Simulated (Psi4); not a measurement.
# SnH3O2 (SMILES [OH][SnH][OH]): UBLYP/def2-SVPD (core potential)

What is the vertical doublet–quartet gap of SnH3O2 at UBLYP/def2-SVPD (core potential)? 

The calculation is run with Psi4 1.11.

8 further runs of the same task are left out: 6 that didn't finish, 2 set aside as unsound or not needed.

**1. The system as given**

The species is SnH3O2 (6 atoms), meant as a doublet with charge 0. As SMILES, `[OH][SnH][OH]`. Geometry: relaxed at PBE0-D4/def2-TZVP. This is one conformer, not always the lowest.

Bond lengths: O1–Sn2 1.978 Å, Sn2–O3 1.963 Å, O1–H4 0.960 Å, Sn2–H5 1.748 Å, O3–H6 0.962 Å. Angles: O1–Sn2–O3 99.7°, O1–Sn2–H5 110.6°, O3–Sn2–H5 104.3°, Sn2–O1–H4 115.0°, Sn2–O3–H6 112.0°.

**2. Energy and forces at UBLYP/def2-SVPD (core potential)**

input.in

```
memory 2200 MB

molecule geom {
  0 2
  O     -2.35894512    -1.29389548    -0.44106208
  Sn     0.78801579     0.57164215    -1.20866883
  O      2.67188377    -0.07237651     1.92128455
  H     -3.49977278    -1.48041145    -1.83983735
  H      0.24301878     3.82877410    -1.17975602
  H      2.23497909    -1.67429735     2.66092336
  units bohr
  symmetry c1
}

set basis def2-SVPD
set reference uks
set puream true
set e_convergence 1e-09
set d_convergence 1e-08
set scf_type pk
set dft_radial_points 99
set dft_spherical_points 590
set maxiter 100

energy_value, wavefunction = gradient("blyp", return_wfn=True)
oeprop(wavefunction, "WIBERG_LOWDIN_INDICES", "DIPOLE", "LOWDIN_CHARGES", title="BLYP")
```

Launch:

```sh
$ psi4 -i input.in -o input.out -n 1
```

input.out:

```text
[...]
    !!!  WARNING: ECP capability is in beta. Please check occupations closely.  !!!
[...]
  Running in c1 symmetry.
[...]
  Nuclear repulsion =  136.297544404421785
[...]
  Multiplicity = 2
[...]
  Nalpha       = 21
  Nbeta        = 20
[...]
    Number of basis functions: 102
[...]
   @UKS iter   1:  -365.70260806143637   -7.25499e-01   1.22637e-02 DIIS/ADIIS
[...]
   @UKS iter  14:  -366.36457983912675   -3.69482e-12   5.35033e-09 DIIS
[...]
   @S^2 Observed:                7.526565820E-01
[...]
    Orbital Energies [Eh]
    ---------------------
    Alpha Occupied:
       1A    -18.793841     2A    -18.790738     3A     -4.913264
       4A     -3.293383     5A     -3.292630     6A     -3.290677
       7A     -0.974484     8A     -0.963821     9A     -0.953858
      10A     -0.952474    11A     -0.952335    12A     -0.872746
      13A     -0.851044    14A     -0.486147    15A     -0.422755
      16A     -0.370562    17A     -0.314090    18A     -0.297198
      19A     -0.274606    20A     -0.265474    21A     -0.191050
    Alpha Virtual:
      22A     -0.045192    23A     -0.032195    24A     -0.005878
      25A      0.016400    26A      0.040232    27A      0.060959
[...]
  @UKS Final Energy:  -366.36457983912675
   => Energetics <=
    Nuclear Repulsion Energy =            136.2975444044217852
    One-Electron Energy =                -856.8323651788780353
    Two-Electron Energy =                 390.4302945872437363
    DFT Exchange-Correlation Energy =     -36.2600536519143120
    Empirical Dispersion Energy =           0.0000000000000000
    VV10 Nonlocal Energy =                  0.0000000000000000
    Total Energy =                       -366.3645798391267476
[...]
  -Total Gradient:
     Atom            X                  Y                   Z
    ------   -----------------  -----------------  -----------------
       1        0.015527641327     0.012440762541    -0.016122467545
       2       -0.012763979668    -0.011651829436     0.034760158932
       3       -0.017266959840    -0.007020592004    -0.020025459004
       4        0.010782084126     0.002462761892     0.010107368743
       5        0.001600433673    -0.009048053029    -0.001180791577
       6        0.002074143727     0.012837416590    -0.007598197205
[...]
 Multipole Moments:
 ------------------------------------------------------------------------------------
     Multipole            Electronic (a.u.)      Nuclear  (a.u.)        Total (a.u.)
 ------------------------------------------------------------------------------------
 L = 1.  Multiply by 2.5417464519 to convert [e a0] to [Debye]
 Dipole X            :          7.0208093           -7.2405098           -0.2197005
 Dipole Y            :         10.1032761          -10.2161759           -0.1128998
 Dipole Z            :        -17.9507247           17.0770848           -0.8736399
 Magnitude           :                                                    0.9078884
[...]
```

Run time: 24 s. Hardware: 1 thread of Intel Xeon 6975P-C (Granite Rapids), shared host; peak memory 0.86 GiB.

**3. The quartet, same level**

h3o2sn.py

```python
import psi4

psi4.set_memory('2200 MB')
psi4.set_num_threads(1)
psi4.set_output_file('h3o2sn.out', False)

m = psi4.geometry("""
0 4
O     -1.248300    -0.684700    -0.233400
Sn     0.417000     0.302500    -0.639600
O      1.413900    -0.038300     1.016700
H     -1.852000    -0.783400    -0.973600
H      0.128600     2.026100    -0.624300
H      1.182700    -0.886000     1.408100
symmetry c1
no_reorient
no_com
""")

psi4.set_options({
    'basis': 'def2-SVPD',
    'reference': 'uks',
    'puream': True,
    'e_convergence': 1e-09,
    'd_convergence': 1e-08,
    'scf_type': 'pk',
    'dft_radial_points': 99,
    'dft_spherical_points': 590,
    'maxiter': 100,
})

e, wfn = psi4.gradient('blyp', molecule=m, return_wfn=True)
print('gradient / Eh bohr^-1')
print(e.np.round(6))
print(f'energy = {wfn.energy():.10f} Eh')
```

Launch:

```sh
$ python h3o2sn.py
```

h3o2sn.out (excerpt; [...] marks lines left out):

```text
[...]
    !!!  WARNING: ECP capability is in beta. Please check occupations closely.  !!!
[...]
  Running in c1 symmetry.
[...]
  Nuclear repulsion =  136.297544318308439
[...]
  Multiplicity = 4
[...]
  Nalpha       = 22
  Nbeta        = 19
[...]
    Number of basis functions: 102
[...]
   @UKS iter   1:  -365.51942961803218   -5.39752e-01   1.09292e-02 ADIIS/DIIS
[...]
   @UKS iter  23:  -366.14205309783415   -1.08002e-12   9.14268e-09 DIIS
[...]
   @S^2 Observed:                3.756197623E+00
[...]
  @UKS Final Energy:  -366.14205309783415
   => Energetics <=
    Nuclear Repulsion Energy =            136.2975443183084394
    One-Electron Energy =                -855.2283249398011549
    Two-Electron Energy =                 388.9640904669789734
    DFT Exchange-Correlation Energy =     -36.1753629433204651
    Empirical Dispersion Energy =           0.0000000000000000
    VV10 Nonlocal Energy =                  0.0000000000000000
    Total Energy =                       -366.1420530978341503
[...]
 Multipole Moments:
 ------------------------------------------------------------------------------------
     Multipole            Electronic (a.u.)      Nuclear  (a.u.)        Total (a.u.)
 ------------------------------------------------------------------------------------
 L = 1.  Multiply by 2.5417464519 to convert [e a0] to [Debye]
 Dipole X            :        -18.7311236           18.8180817            0.0869581
 Dipole Y            :         -2.7854942            2.3200168           -0.4654774
 Dipole Z            :         15.4144681          -15.1076045            0.3068636
 Magnitude           :                                                    0.5642661
[...]
  -Total Gradient:
     Atom            X                  Y                   Z
    ------   -----------------  -----------------  -----------------
       1        0.034808760772     0.039229889398    -0.065966581587
       2       -0.043608546465    -0.047127790200     0.087123335620
       3       -0.021659483366    -0.002023925938    -0.044973744383
       4        0.029873131836     0.004675896643     0.038382868010
       5       -0.000122477050    -0.012807509554    -0.002852535517
       6        0.000662500229     0.018072609325    -0.011771757546
[...]
```

The script printed:

```text
gradient / Eh bohr^-1
[[ 0.034809  0.03923  -0.065967]
 [-0.043609 -0.047128  0.087123]
 [-0.021659 -0.002024 -0.044974]
 [ 0.029873  0.004676  0.038383]
 [-0.000122 -0.012808 -0.002853]
 [ 0.000663  0.018073 -0.011772]]
energy = -366.1420530978 Eh
```

It took 33 s on 1 thread of Intel Xeon 6975P-C (Granite Rapids), shared host; peak memory 0.86 GiB.

**4. Outcome**

At UBLYP/def2-SVPD (core potential):

| quantity | value |
| --- | --- |
| doublet: total energy | -366.36458 Eh |
| doublet: dipole moment | 2.31 D |
| doublet: HOMO energy (highest over α and β) | -5.20 eV |
| doublet: LUMO energy (lowest over α and β) | -4.35 eV |
| doublet: ⟨S²⟩ | 0.753 |
| doublet: largest force on an atom | 1.996 eV/Å |
| quartet: total energy | -366.14205 Eh |
| quartet: dipole moment | 1.43 D |
| quartet: HOMO energy (highest over α and β) | -1.88 eV |
| quartet: ⟨S²⟩ | 3.756 |
| quartet: largest force on an atom | 5.565 eV/Å |
| vertical energy of the quartet above the doublet | 6.055 eV |

At this shape the quartet lies 6.06 eV (584 kJ/mol) above the doublet. The largest force (doublet) is 2.00 eV/Å: the shape isn't a stationary point for this species at this level.
